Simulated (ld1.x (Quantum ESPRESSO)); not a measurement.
# Terbium: generating and testing a PAW potential

Do these settings give a usable potential? It is generated, then checked for transferability, scattering, ghosts and hardness.

Method: ld1.x (Quantum ESPRESSO) 7.5, PBEsol, scalar-relativistic.

### 1 Starting point

The settings as typed:

| Property | Result |
| --- | --- |
| element | terbium (Tb, Z = 65) |
| type | PAW |
| frozen core | [Kr] 4d10 |
| valence charge | 19 |
| reference configuration | 4f9 5s2 5p6 5d0 6s1 6p0 (charge +1) |
| partial waves | 5s (bound): rcut 1.85, rcutus 2.35 bohr; 6s (bound): rcut 1.85, rcutus 2.35 bohr; 5p (bound): rcut 2.15, rcutus 2.40 bohr; 6p (bound, empty): rcut 2.15, rcutus 2.40 bohr; 5d (bound, empty): rcut 2.20, rcutus 2.70 bohr; 5d channel at 0.1 Ry: rcut 2.20, rcutus 2.70 bohr; 4f (bound): rcut 0.80, rcutus 1.10 bohr; 4f channel at 1.15 Ry: rcut 0.80, rcutus 1.10 bohr |
| local potential | all-electron potential smoothed inside 2.35 bohr (lloc = -1) |
| core correction | Bessel-smoothed model core inside 1.00 bohr |
| augmentation charge | BESSEL, radius 0.85 bohr |

The outer shells as boxes (Hund's rule for the drawing; the calculation is spin-unpolarised):

```
[Kr] core
4d [↑↓][↑↓][↑↓][↑↓][↑↓]
4f [↑↓][↑↓][↑ ][↑ ][↑ ][↑ ][↑ ]
5s [↑↓]
5p [↑↓][↑↓][↑↓]
5d [  ][  ][  ][  ][  ]
6s [↑ ]
6p [  ][  ][  ]
```

An earlier all-electron run gives the scale for the radii.

All-electron outer shells of the reference configuration (PBEsol, scalar-relativistic, ld1.x):

```tsv
shell	level (eV)	outermost node (bohr)	outermost maximum (bohr)
4p	-286.40	0.28	0.53
4d	-153.15	0.26	0.55
5s	-53.95	0.64	1.18
5p	-31.27	0.69	1.35
4f	-9.43	–	0.56
6s	-8.73	1.59	3.28
5d	-6.97	0.78	2.02
6p	-5.36	1.92	4.21
```

### 2 Generation

Tb.in reads:

```
 &input
   title='Tb', zed=65., rel=1, dft='PBESOL', iswitch=3,
   config='[Xe] 4f9 5d0 6s1 6p0',
   nld=4, rlderiv=2.95, eminld=-6.0, emaxld=5.0, deld=0.02
 /
 &inputp
   pseudotype=3, lpaw=.true., tm=.true., lloc=-1, rcloc=2.35,
   nlcc=.true., new_core_ps=.true., rcore=1.00,
   which_augfun='BESSEL', rmatch_augfun=0.85,
   file_pseudopw='Tb.UPF', file_wfcaegen='ae.wfc', file_wfcncgen='nc.wfc', file_beta='beta', file_chi='chi', file_wfcusgen='us.wfc'
 /
8
5S  1  0   2.00   0.00  1.85  2.35  0.0
6S  2  0   1.00   0.00  1.85  2.35  0.0
5P  2  1   6.00   0.00  2.15  2.40  0.0
6P  3  1   0.00   0.00  2.15  2.40  0.0
5D  3  2   0.00   0.00  2.20  2.70  0.0
5D  3  2   0.00   0.10  2.20  2.70  0.0
4F  4  3   9.00   0.00  0.80  1.10  0.0
4F  4  3   0.00   1.15  0.80  1.10  0.0
 &test
   configts(1)='4f9 5s2 5p6 5d0 6s1 6p0'
 /
```

The run is started by

```
ld1.x < Tb.in > Tb.out
```

Output in Tb.out (without the banner and most projector matrices):

```text
     Program LD1 v.7.5
     --------------------------- All-electron run ----------------------------

     Tb
     scalar relativistic calculation

     atomic number is 65.00
     dft =PBESOL   lsd =0 sic =0 latt =0  beta=0.20 tr2=1.0E-14
     Exchange-correlation= PBESOL
                           (   1   4  10   8   0   0   0)
     mesh =1263 r(mesh) =  99.54529 a.u. xmin = -7.00 dx = 0.01250
     1 Ry =  13.60569312 eV, c = 137.03599908

     n l     nl                  e(Ry)          e(Ha)          e(eV)
     1 0     1S 1( 2.00)     -3810.7047     -1905.3524    -51847.2789
     2 0     2S 1( 2.00)      -632.1038      -316.0519     -8600.2108
     2 1     2P 1( 6.00)      -561.7755      -280.8878     -7643.3451
     3 0     3S 1( 2.00)      -140.5412       -70.2706     -1912.1604
     3 1     3P 1( 6.00)      -118.8568       -59.4284     -1617.1287
     4 0     4S 1( 2.00)       -28.1888       -14.0944      -383.5279
     4 1     4P 1( 6.00)       -21.0500       -10.5250      -286.3995
     3 2     3D 1(10.00)       -90.5994       -45.2997     -1232.6682
     5 0     5S 1( 2.00)        -3.9655        -1.9828       -53.9538
     5 1     5P 1( 6.00)        -2.2983        -1.1491       -31.2700
     4 2     4D 1(10.00)       -11.2564        -5.6282      -153.1506
     4 3     4F 1( 9.00)        -0.6934        -0.3467        -9.4344
     5 2     5D 1( 0.00)        -0.5124        -0.2562        -6.9718
     6 0     6S 1( 1.00)        -0.6417        -0.3208        -8.7302
     6 1     6P 1( 0.00)        -0.3940        -0.1970        -5.3608

     final scf error:  4.3E-15 reached in  34 iterations

     Etot =  -23409.575763 Ry,  -11704.787881 Ha, -318503.503968 eV

     Ekin =   25196.103507 Ry,   12598.051754 Ha,  342810.452216 eV
     Encl =  -57190.621173 Ry,  -28595.310586 Ha, -778118.041190 eV
     Eh   =    9088.518872 Ry,    4544.259436 Ha,  123655.598718 eV
     Exc  =    -503.576970 Ry,    -251.788485 Ha,   -6851.513712 eV

     normalization and overlap integrals

     s(1S/1S) =  1.000000  <r> =   0.0215  <r2> =    0.0006  r(max) =   0.0136
     s(2S/2S) =  1.000000  <r> =   0.0915  <r2> =    0.0099  r(max) =   0.0772
     s(2P/2P) =  1.000000  <r> =   0.0809  <r2> =    0.0080  r(max) =   0.0632
     s(3S/3S) =  1.000000  <r> =   0.2395  <r2> =    0.0655  r(max) =   0.2205
     s(3P/3P) =  1.000000  <r> =   0.2382  <r2> =    0.0657  r(max) =   0.2150
     s(4S/4S) =  1.000000  <r> =   0.5416  <r2> =    0.3311  r(max) =   0.5031
     s(4P/4P) =  1.000000  <r> =   0.5738  <r2> =    0.3747  r(max) =   0.5289
     s(3D/3D) =  1.000000  <r> =   0.2166  <r2> =    0.0551  r(max) =   0.1761
     s(5S/5S) =  1.000000  <r> =   1.3261  <r2> =    1.9808  r(max) =   1.1772
     s(5P/5P) =  1.000000  <r> =   1.5688  <r2> =    2.8028  r(max) =   1.3507
     s(4D/4D) =  1.000000  <r> =   0.6240  <r2> =    0.4522  r(max) =   0.5491
     s(4F/4F) =  1.000000  <r> =   0.9021  <r2> =    1.1228  r(max) =   0.5561
     s(5D/5D) =  1.000000  <r> =   2.7891  <r2> =    9.3929  r(max) =   2.0150
     s(6S/6S) =  1.000000  <r> =   3.7510  <r2> =   15.8319  r(max) =   3.2809
     s(6P/6P) =  1.000000  <r> =   4.8445  <r2> =   26.4333  r(max) =   4.2127

     ------------------------ End of All-electron run ------------------------

     --------------------- Generating PAW atomic setup --------------------

      Generating local potential from pseudized AE potential:
      Matching radius rcloc =   2.3500

      Local pseudo, rcloc= 2.341 Estimated cut-off energy=     4.39 Ry

      Computing core charge for nlcc:

       r > 1.00 : true rho core
      Core charge pseudized with two Bessel functions
      Integrated core pseudo-charge :  17.97
      Wfc-us  5S rcutus= 2.341  Estimated cut-off energy=    10.29 Ry
      Wfc-us  6S rcutus= 2.341  Estimated cut-off energy=    21.01 Ry
      Wfc-us  5P rcutus= 2.400  Estimated cut-off energy=    14.71 Ry
      Wfc-us  6P rcutus= 2.400  Estimated cut-off energy=    27.07 Ry
      Wfc-us  5D rcutus= 2.720  Estimated cut-off energy=    15.36 Ry
      Wfc-us  5D rcutus= 2.720  Estimated cut-off energy=    18.29 Ry
      Wfc-us  4F rcutus= 1.106  Estimated cut-off energy=   128.68 Ry
      Wfc-us  4F rcutus= 1.106  Estimated cut-off energy=   152.02 Ry

     Required augmentation: BESSEL   radius:    0.850000
     Suggested rho cutoff for augmentation: 213.71 Ry

     Estimated PAW energy = -720.182427 Ryd

     The PAW screened D coefficients
     1.84460     2.19997     0.00000     0.00000     0.00000     0.00000
     0.00000     0.00000
     2.19997     1.27062     0.00000     0.00000     0.00000     0.00000
     0.00000     0.00000
     0.00000     0.00000    -0.34300     0.28916     0.00000     0.00000
     0.00000     0.00000
     0.00000     0.00000     0.28916     0.06417     0.00000     0.00000
     0.00000     0.00000
     0.00000     0.00000     0.00000     0.00000    -0.08652    -0.05846
     0.00000     0.00000
     0.00000     0.00000     0.00000     0.00000    -0.05846    -0.03359
     0.00000     0.00000
     0.00000     0.00000     0.00000     0.00000     0.00000     0.00000
    -7.94660    -4.10402
     0.00000     0.00000     0.00000     0.00000     0.00000     0.00000
    -4.10402    -2.28329

     The PAW descreened D coefficients (US)
    -1.42091    -2.90145     0.00000     0.00000     0.00000     0.00000
     0.00000     0.00000
    -2.90145    -2.58735     0.00000     0.00000     0.00000     0.00000
     0.00000     0.00000
     0.00000     0.00000     0.75390    -1.75084     0.00000     0.00000
     0.00000     0.00000
     0.00000     0.00000    -1.75084    -1.60204     0.00000     0.00000
     0.00000     0.00000
     0.00000     0.00000     0.00000     0.00000     0.81244     0.75778
     0.00000     0.00000
     0.00000     0.00000     0.00000     0.00000     0.75778     0.68766
     0.00000     0.00000
     0.00000     0.00000     0.00000     0.00000     0.00000     0.00000
    -4.02909    -1.58077
     0.00000     0.00000     0.00000     0.00000     0.00000     0.00000
    -1.58077    -0.64373

     ------------------- End of pseudopotential generation -------------------

     [... the all-electron block is printed once more ...]


     Computing logarithmic derivative in   2.95023
     Computing logarithmic derivative in   2.95023
     Computing the partial wave expansion
     R is outside the sphere for l=    0 j= 0.00
     R is outside the sphere for l=    0 j= 0.00
     R is outside the sphere for l=    1 j= 0.00
     R is outside the sphere for l=    1 j= 0.00
     R is outside the sphere for l=    2 j= 0.00
     R is outside the sphere for l=    2 j= 0.00
     R is outside the sphere for l=    3 j= 0.00
     R is outside the sphere for l=    3 j= 0.00

     ---------------------- Testing the pseudopotential ----------------------

     Tb
     scalar relativistic calculation

     atomic number is 65.00   valence charge is 19.00
     dft = SLA  PW   PSX  PSC   lsd =0 sic =0 latt =0  beta=0.20 tr2=1.0E-14
     mesh =1263 r(mesh) =  99.54529 xmin = -7.00 dx = 0.01250

     n l     nl             e AE (Ry)        e PS (Ry)    De AE-PS (Ry)
     4 3     4F   1( 9.00)       -0.69342       -0.69341       -0.00001
     1 0     5S   1( 2.00)       -3.96553       -3.96553        0.00000
     2 1     5P   1( 6.00)       -2.29830       -2.29831        0.00001
     3 2     5D   1( 0.00)       -0.51242       -0.51243        0.00001
     2 0     6S   1( 1.00)       -0.64166       -0.64166       -0.00000
     3 1     6P   1( 0.00)       -0.39401       -0.39401       -0.00000

     eps = 6.0E-15  iter = 22

     Etot =  -23409.575763 Ry,  -11704.787881 Ha, -318503.503968 eV
     Etotps =  -720.182430 Ry,    -360.091215 Ha,   -9798.581135 eV

     Ekin =     493.192943 Ry,     246.596472 Ha,    6710.231838 eV
     Encl =    -945.721395 Ry,    -472.860697 Ha,  -12867.195075 eV
     Ehrt =     235.923161 Ry,     117.961581 Ha,    3209.898134 eV
     Ecxc =    -503.577140 Ry,    -251.788570 Ha,   -6851.516032 eV
     (Ecc =     -53.852693 Ry,     -26.926346 Ha,    -732.703213 eV)

     ---------------------- End of pseudopotential test ----------------------
```

Run time: 1.9 s. Hardware: 1 thread of Neoverse-V1, shared host. This counts the later configuration tests of the new file too.

Partial waves on a coarse radial grid (AE all-electron, PS pseudo):

```csv
r (bohr),4f AE,4f PS
0.135,0.1730,0.0044
0.270,0.6460,0.0604
0.405,0.9679,0.2346
0.540,1.0655,0.5088
0.675,1.0293,0.7609
0.810,0.9376,0.8697
0.945,0.8312,0.8279
1.080,0.7280,0.7281
1.215,0.6345,0.6345
1.350,0.5523,0.5523
1.485,0.4810,0.4810
1.620,0.4195,0.4195
1.755,0.3666,0.3666
1.890,0.3212,0.3212
2.025,0.2821,0.2821
2.160,0.2484,0.2484
2.295,0.2192,0.2192
2.430,0.1939,0.1939
2.565,0.1720,0.1720
2.700,0.1529,0.1529
2.835,0.1362,0.1362
2.970,0.1215,0.1215
3.105,0.1087,0.1087
3.240,0.0974,0.0974
3.375,0.0874,0.0874
3.510,0.0785,0.0785
```

### 3 Transferability test

Tb.test.in reads:

```
 &input
   title='Tb', zed=65., rel=1, dft='PBESOL', iswitch=2,
   config='[Xe] 4f9 5d0 6s1 6p0'
 /
 &test
   file_pseudo='Tb.UPF', nconf=8,
   configts(1)='4f9 5s2 5p6 5d0 6s1 6p0',
   configts(2)='4f9 5s2 5p6 5d0 6s2 6p0',
   configts(3)='4f9 5s2 5p6 5d0 6s0 6p0',
   configts(4)='4f8 5s2 5p6 5d0 6s0 6p0',
   configts(5)='4f9 5s2 5p6 5d0 6s1.5 6p0',
   configts(6)='4f10 5s2 5p6 5d0 6s0 6p0',
   configts(7)='4f9 5s2 5p6 5d0 6s0 6p2',
   configts(8)='4f9 5s2 5p6 5d1 6s1 6p0'
 /
```

The run is started by

```
ld1.x < Tb.test.in > Tb.test.out
```

Tb.test.out, the pseudopotential blocks:

```text
     ---------------------- Testing the pseudopotential ----------------------

     Tb
     scalar relativistic calculation

     atomic number is 65.00   valence charge is 19.00
     dft =SLA  PW   PSX  PSC   lsd =0 sic =0 latt =0  beta=0.20 tr2=1.0E-14
     mesh =1263 r(mesh) =  99.54529 xmin = -7.00 dx = 0.01250

     n l     nl             e AE (Ry)        e PS (Ry)    De AE-PS (Ry)
     4 3     4F   1( 9.00)       -0.69342       -0.69341       -0.00001
     1 0     5S   1( 2.00)       -3.96553       -3.96553        0.00000
     2 1     5P   1( 6.00)       -2.29830       -2.29831        0.00001
     3 2     5D   1( 0.00)       -0.51242       -0.51243        0.00001
     2 0     6S   1( 1.00)       -0.64166       -0.64166       -0.00000
     3 1     6P   1( 0.00)       -0.39401       -0.39401       -0.00000

     eps = 5.2E-15  iter = 21

     Etot =  -23409.575763 Ry,  -11704.787881 Ha, -318503.503969 eV
     Etotps =  -720.182427 Ry,    -360.091214 Ha,   -9798.581098 eV

     Ekin =     493.192955 Ry,     246.596477 Ha,    6710.231995 eV
     Encl =    -945.721401 Ry,    -472.860700 Ha,  -12867.195159 eV
     Ehrt =     235.923159 Ry,     117.961579 Ha,    3209.898096 eV
     Ecxc =    -503.577140 Ry,    -251.788570 Ha,   -6851.516030 eV
     (Ecc =     -53.852693 Ry,     -26.926346 Ha,    -732.703213 eV)

     ---------------------- End of pseudopotential test ----------------------
```

7 tests gave no usable energy difference (4f9 5s2 5p6 5d0 6s2 6p0; 4f9 5s2 5p6 5d0 6s0 6p0; 4f8 5s2 5p6 5d0 6s0 6p0; 4f9 5s2 5p6 5d0 6s1.5 6p0; others); the test run stopped with "negative rho".

### 4 Logarithmic derivatives

Taken from the files of the generation run. The phase is arctan(r·u′/u) with u = r·R, unwrapped, with energies in Ry. A pole is an energy at which the radial function vanishes at the test radius. The pseudo phase is shifted by a multiple of π to meet the all-electron one at the reference energy. Levels narrower than the energy grid can be missing from the poles. Left out: p, where the overlap operator is not positive , so their phases aren't trusted. The last column is the largest difference on the grid between −1 and +1 Ry.

| channel | radius (bohr) | reference (Ry) | poles AE | poles PS | window around the reference with phases within 0.05 rad (Ry) | largest difference near zero (rad) |
| --- | --- | --- | --- | --- | --- | --- |
| s | 2.95 | -0.64 | -3.92, 1.97 | -3.92, 2.00 | below 4.6 | 0.001 |
| d | 2.95 | -0.51 | 0.24 | 0.24, 3.47 | below 1.9 | 0.000 |
| f | 2.95 | -0.69 | -0.66, 3.03 | -0.66, 3.04 | the whole range | 0.000 |

Phases (rad) along the scan:

```csv
E (Ry),s AE,s PS,d AE,d PS
-6.00,1.411,1.411,1.425,1.425
-5.48,1.399,1.399,1.417,1.418
-4.96,1.383,1.383,1.408,1.409
-4.44,1.349,1.349,1.398,1.398
-3.92,-1.578,-1.578,1.384,1.384
-3.40,-1.764,-1.764,1.367,1.367
-2.88,-1.804,-1.804,1.343,1.343
-2.36,-1.850,-1.850,1.309,1.309
-1.84,-1.920,-1.920,1.250,1.250
-1.32,-2.053,-2.053,1.121,1.121
-0.80,-2.402,-2.402,0.545,0.544
-0.28,-3.502,-3.502,-1.234,-1.234
0.24,-4.288,-4.287,-1.570,-1.570
0.76,-4.525,-4.524,-1.700,-1.700
1.28,-4.631,-4.630,-1.815,-1.818
1.80,-4.696,-4.694,-2.005,-2.033
2.32,-4.743,-4.740,-2.582,-2.984
2.84,-4.786,-4.781,-3.914,-4.361
3.36,-4.831,-4.823,-4.382,-4.670
3.88,-4.888,-4.873,-4.536,-4.885
4.40,-4.979,-4.945,-4.614,-5.462
4.92,-5.171,-5.074,-4.663,-7.161
```

### 5 Cutoff and ghost test in a Bessel basis

This step uses the generator's waves and projectors in a separate script. Basis: spherical Bessel functions vanishing at 20 bohr, q² up to the cutoff; potential fixed at the reference.

No cutoffs are read. The overlap operator is not positive in p (lowest eigenvalue -69.479), so the test is not defined there. The ghost test is not conclusive.

### 6 Outcome

| quantity | value |
| --- | --- |
| cutoffs | not determined |
| bound ghosts | not determined |
| configuration tests | no usable energy difference |
| largest phase difference near zero energy, channels read | 0.001 rad |
| lowest eigenvalue of the overlap (Bessel basis) | -69.479 (p) |

In words: The overlap operator is not positive definite in p, so a plane-wave run would break down once the basis is large enough. The test run broke off, so later configurations gave nothing; no test gave an energy difference. No cutoffs are read. Ghosts could not be judged. Near zero energy the phases of the channels with partial waves that could be evaluated agree within 0.001 rad. All of this concerns the isolated atom, not yet a solid.
